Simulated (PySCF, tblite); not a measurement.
**C₆H₈BBrF₂: geometry, infrared bands and NMR shifts**

What infrared bands and NMR shifts should C₆H₈BBrF₂ (`FB(F)[C@@H]1C=CCC[C@@H]1Br`) show?

The runs use tblite 0.8.0 and PySCF 2.14.0, with density-fitted response routines of our own; the level of theory stands in each step. All values are computed, except where a source is named. Atoms are numbered from 0 throughout.

## 1. The starting structure

18 atoms, charge 0, multiplicity 1; geometry from: force field or distance geometry start.

Bonds of the start (Å): F0–B1 1.43, B1–F2 1.46, B1–C3 1.61, C3–C4 1.52, C4–C5 1.34, C5–C6 1.51, C6–C7 1.53, C7–C8 1.53, C8–Br9 1.96, C8–C3 1.55, C3–H10 1.10, C4–H11 1.09, C5–H12 1.08, C6–H13 1.11, C6–H14 1.11, C7–H15 1.11, C7–H16 1.11, C8–H17 1.11.

## 2. Optimising the geometry with GFN2-xTB

What the job is given:

```
{"job": {"kind": "relax", "xc": "GFN2-xTB", "basis": "xTB"}, "charge": 0, "multiplicity": 1}
F     -3.564000     0.008500    -0.021400
B     -2.198900    -0.146600     0.370200
F     -1.884800    -0.659500     1.703900
C     -1.021000     0.105900    -0.695700
C     -0.280600    -1.204500    -0.885100
C      0.923200    -1.449300    -0.356600
C      1.752600    -0.383700     0.330100
C      0.923400     0.817900     0.803200
C     -0.050700     1.244600    -0.302400
Br    -0.988100     2.884400     0.209800
H     -1.509200     0.369000    -1.650200
H     -0.788700    -2.009000    -1.420300
H      1.378600    -2.418900    -0.508900
H      2.534900    -0.037500    -0.380000
H      2.263500    -0.826800     1.211900
H      1.598100     1.655200     1.058800
H      0.361700     0.552300     1.726100
H      0.541300     1.504200    -1.204800
```

Run with:

```
$ OMP_NUM_THREADS=1 python probes_run.py task.json out
```

The driver reads the jobs from task.json and runs them one after another.

What it wrote:

```text
step      E/eV     max force
  0    -864.55798    3.811
  1    -864.98307    2.591
  2    -865.06748    3.641
  3    -865.20288    0.685
  4    -865.22865    0.442
  5    -865.25068    0.227
  6    -865.25304    0.117
  7    -865.25754    0.180
  8    -865.25918    0.180
  9    -865.26185    0.108
 10    -865.26325    0.091
 11    -865.26431    0.085
 12    -865.26543    0.099
 13    -865.26681    0.117
 14    -865.26832    0.105
 15    -865.26982    0.105
 16    -865.27118    0.103
 17    -865.27240    0.093
 18    -865.27345    0.096
 19    -865.27431    0.067
 20    -865.27502    0.067
 21    -865.27566    0.051
 22    -865.27623    0.072
 23    -865.27673    0.076
 24    -865.27719    0.065
 25    -865.27772    0.059
 26    -865.27843    0.091
 27    -865.27927    0.101
 28    -865.27996    0.067
 29    -865.28036    0.035
 30    -865.28060    0.037
 31    -865.28083    0.043
 32    -865.28111    0.051
 33    -865.28138    0.045
 34    -865.28158    0.030
 35    -865.28170    0.028
 36    -865.28180    0.028
 37    -865.28192    0.031
 38    -865.28209    0.035
 39    -865.28230    0.036
 40    -865.28250    0.038
 41    -865.28267    0.042
 42    -865.28283    0.039
 43    -865.28302    0.037
 44    -865.28322    0.043
 45    -865.28345    0.054
 46    -865.28371    0.057
 47    -865.28409    0.047
 48    -865.28454    0.057
 49    -865.28502    0.063
 50    -865.28535    0.054
 51    -865.28561    0.046
 52    -865.28589    0.042
 53    -865.28631    0.053
 54    -865.28653    0.041
 55    -865.28675    0.032
 56    -865.28691    0.027
 57    -865.28705    0.028
 58    -865.28717    0.039
 59    -865.28729    0.029
 60    -865.28745    0.030
 61    -865.28771    0.039
 62    -865.28794    0.041
 63    -865.28825    0.034
 64    -865.28851    0.037
 65    -865.28871    0.027
 66    -865.28886    0.034
 67    -865.28897    0.043
 68    -865.28912    0.040
 69    -865.28923    0.020
 70    -865.28931    0.017
 71    -865.28935    0.022
 72    -865.28939    0.020
 73    -865.28943    0.014
 74    -865.28946    0.016
 75    -865.28950    0.023
 76    -865.28955    0.021
 77    -865.28958    0.018
 78    -865.28961    0.012
 79    -865.28963    0.017
 80    -865.28966    0.021
 81    -865.28970    0.017
 82    -865.28973    0.013
 83    -865.28976    0.015
 84    -865.28980    0.024
 85    -865.28987    0.031
 86    -865.28994    0.026
 87    -865.29000    0.018
 88    -865.29005    0.017
 89    -865.29010    0.029
 90    -865.29015    0.021
 91    -865.29021    0.023
 92    -865.29024    0.012
 93    -865.29026    0.015
 94    -865.29029    0.017
 95    -865.29031    0.012
 96    -865.29033    0.008
```

The steps of the relaxation: (not every step is listed)

```
step  energy from step 0 (eV)  largest force (eV/Å)
   0                   0.0000                3.8114
   1                  -0.4251                2.5911
   2                  -0.5095                3.6412
   3                  -0.6449                0.6845
   4                  -0.6707                0.4417
   5                  -0.6927                0.2269
   6                  -0.6951                0.1171
   7                  -0.6996                0.1796
   8                  -0.7012                0.1800
  16                  -0.7132                0.1035
  24                  -0.7192                0.0651
  32                  -0.7231                0.0515
  40                  -0.7245                0.0377
  48                  -0.7266                0.0567
  56                  -0.7289                0.0268
  64                  -0.7305                0.0369
  72                  -0.7314                0.0198
  80                  -0.7317                0.0215
  88                  -0.7321                0.0175
  91                  -0.7322                0.0234
  92                  -0.7323                0.0122
  93                  -0.7323                0.0145
  94                  -0.7323                0.0171
  95                  -0.7323                0.0120
  96                  -0.7323                0.0079
```

Close pairs (by a distance rule), those that changed most:

```
  bond  before (Å)  after (Å)  change (Å)
 B1–F2       1.463      1.314      -0.149
 F0–B1       1.429      1.315      -0.113
C7–H16       1.113      1.090      -0.022
 C3–C8       1.547      1.527      -0.020
C6–H14       1.111      1.092      -0.019
 C5–C6       1.515      1.496      -0.019
C8–H17       1.110      1.093      -0.017
 C7–C8       1.534      1.517      -0.017
```

The next job starts from the end point, and lists it.

## 3. Infrared spectrum with GFN2-xTB

What the job is given:

```
{"job": {"kind": "ir", "xc": "GFN2-xTB", "basis": "xTB"}, "charge": 0, "multiplicity": 1}
F     -3.362534    -0.559246     0.020422
B     -2.176246    -0.132144     0.395309
F     -2.015105    -0.070746     1.697779
C     -1.024932     0.144618    -0.677279
C     -0.301068    -1.171236    -0.871206
C      0.919071    -1.408219    -0.417306
C      1.747339    -0.406419     0.323994
C      0.906905     0.772393     0.816071
C     -0.008466     1.222656    -0.307341
Br    -0.948277     2.883400     0.191501
H     -1.498824     0.410476    -1.629875
H     -0.857916    -1.930504    -1.399962
H      1.386188    -2.365031    -0.601486
H      2.540747    -0.048524    -0.341433
H      2.236619    -0.890949     1.171562
H      1.556311     1.592847     1.127346
H      0.309630     0.469130     1.676570
H      0.581798     1.493814    -1.186324
```

What it wrote:

```text
mode    cm-1     km/mol
  1      29.3      0.12
  2      58.4      0.25
  3     106.9      0.14
  4     122.4      1.07
  5     194.8      4.07
  6     204.5      0.87
  7     253.2      1.34
  8     301.5      0.81
  9     369.8      4.13
 10     397.3     17.47
 11     479.7     16.44
 12     550.8     80.08
 13     575.1      3.19
 14     630.6      5.15
 15     708.5     17.28
 16     755.7      6.57
 17     792.9     17.54
 18     900.8      4.09
 19     917.4      1.44
 20     930.4     10.60
 21     965.9      2.24
 22     987.4     24.63
 23    1038.9      3.13
 24    1096.7     24.17
 25    1117.8      9.50
 26    1137.2      3.07
 27    1168.5      6.49
 28    1187.2     40.96
 29    1223.0     43.87
 30    1227.8     20.79
 31    1238.7    271.52
 32    1283.5     47.86
 33    1299.1    133.66
 34    1312.4    246.84
 35    1324.3      4.66
 36    1336.7     12.24
 37    1348.3      4.06
 38    1465.5      4.97
 39    1488.3      1.20
 40    1720.1      7.00
 41    2924.8     21.34
 42    2931.0     21.70
 43    2945.4     16.11
 44    2980.8     25.95
 45    2988.0     26.93
 46    3016.4     15.25
 47    3070.8     12.09
 48    3086.4     54.19
```

Which atoms move in the most intense modes:

```
cm⁻¹  km/mol                                   atoms
 551    80.1                                 B1 68 %
1187    41.0  H17 24 %, H14 13 %, H10 12 %, H15 10 %
1223    43.9            H17 26 %, H13 15 %, H14 11 %
1239   271.5              B1 38 %, H10 23 %, F0 10 %
1284    47.9    H17 20 %, H15 19 %, C8 14 %, B1 13 %
1299   133.7                       B1 33 %, H17 21 %
1312   246.8              B1 36 %, H10 25 %, C3 13 %
3086    54.2                      H11 64 %, H12 28 %
```

## 4. Nuclear shieldings: PBE0/pcSseg-1

Same as in step 3 but for these lines:

```diff
@@ -1,2 +1,2 @@
-{"job": {"kind": "ir", "xc": "GFN2-xTB", "basis": "xTB"}, "charge": 0, "multiplicity": 1}
+{"job": {"kind": "nmr", "xc": "PBE0", "basis": "pcSseg-1"}, "charge": 0, "multiplicity": 1}
 F     -3.362534    -0.559246     0.020422
```

Method: GIAO PBE0/pcSseg-1 NMR shielding, non-relativistic, gas phase.

What it wrote:

```text
coarse grid: 73968 points
cycle   1  E = -3031.0604219490  dE =  1.465e-01  |g| = 9.390e-01  |ddm| = 4.005e+00
cycle   2  E = -3031.0170625110  dE =  4.336e-02  |g| = 9.501e-01  |ddm| = 9.367e-01
cycle   3  E = -3031.1428332490  dE = -1.258e-01  |g| = 1.982e-01  |ddm| = 6.236e-01
cycle   4  E = -3031.1482046731  dE = -5.371e-03  |g| = 5.304e-02  |ddm| = 1.446e-01
cycle   5  E = -3031.1486941631  dE = -4.895e-04  |g| = 1.890e-02  |ddm| = 6.000e-02
cycle   6  E = -3031.1487818687  dE = -8.771e-05  |g| = 3.834e-03  |ddm| = 1.959e-02
cycle   7  E = -3031.1487851303  dE = -3.262e-06  |g| = 9.959e-04  |ddm| = 3.868e-03
final grid: 157720 points
cycle   8  E = -3031.1486257355  dE =  4.896e-08  |g| = 1.312e-03  |ddm| = 3.828e-03
cycle   9  E = -3031.1486253189  dE =  4.165e-07  |g| = 1.864e-03  |ddm| = 2.924e-03
cycle  10  E = -3031.1486261421  dE = -8.231e-07  |g| = 1.949e-04  |ddm| = 1.711e-03
cycle  11  E = -3031.1486261511  dE = -9.045e-09  |g| = 2.851e-05  |ddm| = 1.836e-04
cycle  12  E = -3031.1486261513  dE = -1.382e-10  |g| = 8.406e-06  |ddm| = 2.518e-05
converged SCF energy = -3031.1486261513

GIAO shielding tensors (ppm)
atom      isotropic    diamagn.    paramagn.     s11        s22        s33       span
  0 F      235.346     465.738    -230.393     69.265    287.551    349.221    279.955
  1 B       75.973     193.150    -117.177     58.656     81.519     87.743     29.088
  2 F      250.321     469.148    -218.827     93.276    286.898    370.790    277.514
  3 C      145.439     251.906    -106.467    125.835    147.519    162.963     37.127
  4 C       56.135     254.861    -198.726    -49.469     68.669    149.205    198.674
  5 C       49.067     254.331    -205.265    -65.750     48.646    164.304    230.054
  6 C      155.261     247.585     -92.324    148.005    154.012    163.766     15.761
  7 C      151.977     247.638     -95.662    139.222    147.150    169.559     30.337
  8 C      124.425     243.407    -118.982     89.572    124.654    159.049     69.477
  9 Br    2086.578    3122.536   -1035.958   1468.264   1817.178   2974.292   1506.028
 10 H       28.898      30.838      -1.940     25.053     28.159     33.482      8.428
 11 H       25.897      30.926      -5.029     23.051     26.728     27.911      4.860
 12 H       25.601      30.000      -4.399     23.446     26.065     27.291      3.846
 13 H       29.307      29.281       0.026     25.145     27.249     35.526     10.381
 14 H       29.405      28.998       0.407     24.653     27.152     36.410     11.757
 15 H       29.554      29.945      -0.391     23.586     30.332     34.745     11.159
 16 H       28.990      30.486      -1.496     24.909     29.574     32.489      7.581
 17 H       27.481      30.501      -3.020     22.131     27.837     32.476     10.345
```

Wall time 2 min (1 thread of Arm Neoverse N1, shared host); peak memory 1 GiB.

Shifts follow as δ = σ(reference) − σ, with reference shieldings (ppm) from runs at the same level and on the same kind of geometry: ¹H TMS 31.72, ¹³C TMS 186.9, ¹⁹F CFCl3 170.9, ¹¹B BF3·OEt2 100.1, ⁷⁹Br HBr 2622. The references are single molecules in the gas phase, so shifts against H2O, NH3, PH3, H3PO4 or CFCl3 are not on the usual liquid scales and can be off by tens of ppm. Atoms listed in one row are averaged.

```
 atoms                                environment  σ (ppm)  δ (ppm)  δ scaled to CDCl3
    C5                                  alkene CH     49.1    137.9              132.6
    C4                                  alkene CH     56.1    130.8              125.7
    C8                        sp3 CH bonded to Br    124.4     62.5               44.2
    C3                 allylic sp3 CH bonded to B    145.4     41.5               38.6
    C7                          sp3 CH2 in a ring    152.0     34.9               32.2
    C6                            allylic sp3 CH2    155.3     31.7               29.0
   H12                   hydrogen on an alkene CH    25.60     6.12               5.87
   H11                   hydrogen on an alkene CH    25.90     5.82               5.59
   H17         hydrogen on an sp3 CH bonded to Br    27.48     4.24               4.10
   H10  hydrogen on an allylic sp3 CH bonded to B    28.90     2.82               2.76
   H16           hydrogen on an sp3 CH2 in a ring    28.99     2.73               2.68
   H13             hydrogen on an allylic sp3 CH2    29.31     2.41               2.38
   H14             hydrogen on an allylic sp3 CH2    29.40     2.31               2.29
   H15           hydrogen on an sp3 CH2 in a ring    29.55     2.16               2.14
F0, F2                       fluorine bonded to B    242.8    -71.9                  –
    B1                     boron bonded to C, 2 F     76.0     24.1                  –
   Br9                        bromine bonded to C     2087      535                  –
```

The scaled column applies a straight-line fit of computed shieldings to shifts measured in CDCl3, with any fitted terms for Cl, Br or S neighbours, and one for carbons that bear F (root-mean-square error 0.16 ppm for H, 1.9 ppm for C).

The run also stored atomic charges by several schemes (e):

```
 atoms  Mulliken    IAO  Hirshfeld  ESP fit
F0, F2     -0.28  -0.31      -0.13    -0.26
    B1      0.82   0.73       0.30     0.66
    C3     -0.33  -0.30      -0.11    -0.10
    C4     -0.16  -0.16      -0.05    -0.23
    C5     -0.15  -0.15      -0.04    -0.11
    C6     -0.17  -0.27      -0.06     0.00
    C7     -0.15  -0.26      -0.08     0.03
    C8     -0.24  -0.11       0.00    -0.61
   Br9     -0.13  -0.09      -0.05    -0.06
```

Mayer bond orders: F0–B1 1.13, B1–F2 1.12, B1–C3 0.89, C3–C4 1.02, C4–C5 1.91, C5–C6 1.04, C6–C7 1.04, C7–C8 0.97, C8–Br9 1.02, C8–C3 0.97.

Ring of atoms C3, C4, C5, C6, C7, C8: NICS(0) -1.5, NICS(1) -2.2, NICS(1)zz 1.7 ppm (means of both faces).

The fields below are evaluated on a grid from the run's orbitals.

Frontier orbitals at PBE0/pcSseg-1, with the share of their density that lies nearest to each atom:

```
orbital  energy (eV)                    lies on
   HOMO        -7.56     C4, C5 about 32 % each
   LUMO        -0.54  B1 23 %; C5 17 %; C4 12 %
```

ELF in a plane through or near 6 of the atoms.

Ten even steps from '0' (0.00) to '9' (1.00):
```
0000000000000000000000000000
0000000000000012110000000000
0000000000000466642100000000
0000000000001688766420000000
0000000000000585326752000000
0000000027610262755873000000
0000000016731267458862000000
0000000001336626422100000000
0000015862236427621000000000
0000049998421278256200000000
0000049998520043836201210000
0000004764655579643003310000
0000000003548733410002200000
0000000037865579960000000000
0000000179961299994000000000
0000000048730079982000000000
0000000001100015620000000000
0000000000000000000000000000
0000000000000000000000000000
0000000000000000000000000000
```
The map spans 11.7 Å across and 10.6 Å up, centred on the molecule. Atoms in the plane (x, y in Å): C3 (1.1, -0.2), C4 (0.3, -1.4), C8 (0.2, 1.0), Br9 (1.2, 2.7), H11 (0.8, -2.4), H13 (-2.5, 0.0).

log10 of the density (e/Å³) in the same plane.

Ten even steps from ' ' (-4.0) to '@' (2.0):
```
                            ..........                  
                        ..::--------::::..              
                      ..::--====++====----::            
                  ..::::--==++******++====::..          
              ....::----==++****%%##**++==--::          
              ::--========++**##@@@@**++==--::          
            ..::--==++++++++**********++==--::          
          ..::--====++++****##****++++==--::..          
        ..--====++++++++**####****++++==--::::..        
      ..::--++********++++++**####****++====--::..      
      ..::--++********++++++**##@@##**++======--::      
        ..--==++++++**********##****++========--::      
        ..::----==++******##%%##**++==--======--::      
          ..::--==++**********##**++----::--::..        
            ..--==++++++++++******++--::....            
            ..::--======----==++====::..                
              ..::::--::::::------::..                  
                  ..................                    
                                                        
                                                        
```
The map spans 11.7 Å across and 10.6 Å up, centred on the molecule. Atoms in the plane (x, y in Å): C3 (1.1, -0.2), C4 (0.3, -1.4), C8 (0.2, 1.0), Br9 (1.2, 2.7), H11 (0.8, -2.4), H13 (-2.5, 0.0).

On the surface of density 0.002 e/bohr³ the electrostatic potential runs from -0.78 V near F2 to 1.10 V near B1.

## 5. Outcome

```
                                                                 quantity                                               value
                                strongest single infrared mode (GFN2-xTB)                               1239 cm⁻¹, 272 km/mol
                                             zero-point energy (GFN2-xTB)                                       83.2 kcal/mol
                                   ¹³C shifts against TMS (PBE0/pcSseg-1)            137.9, 130.8, 62.5, 41.5, 34.9, 31.7 ppm
                                    ¹H shifts against TMS (PBE0/pcSseg-1)  6.12, 5.82, 4.24, 2.82, 2.73, 2.41, 2.31, 2.16 ppm
¹⁹F shifts against CFCl3 (PBE0/pcSseg-1, means over atoms taken as alike)                                           -71.9 ppm
                              ¹¹B shifts against BF3·OEt2 (PBE0/pcSseg-1)                                            24.1 ppm
                                  ⁷⁹Br shifts against HBr (PBE0/pcSseg-1)                                             535 ppm
                                    surface potential, least and greatest                                  -0.78 V and 1.10 V
```

What this shows: Over 96 steps the energy fell by 0.732 eV; of the close pairs, B1–F2 changed most, 1.463 to 1.314 Å. All 48 modes are real, so the xTB geometry is a minimum. The strongest single mode, at 1239 cm⁻¹, is carried by B1, H10, F0. GFN2-xTB is a fitted tight-binding method: band positions and strengths are rough. Its intensities can rank the bands wrongly. C8 stands next to heavy halogen, whose spin-orbit shielding this run leaves out, so the computed shift lies too far downfield, most of all for carbon beside Br or I. At PBE0/pcSseg-1: The widest tensor belongs to Br9: span 1506 ppm, with a paramagnetic part of -1036 ppm. By nearest atom (PBE0/pcSseg-1), the HOMO sits on C4, C5 about 32 % each and the LUMO on B1 23 %; C5 17 %. Spin-orbit coupling is left out, which matters for shieldings and couplings at and beside the heavy atoms.
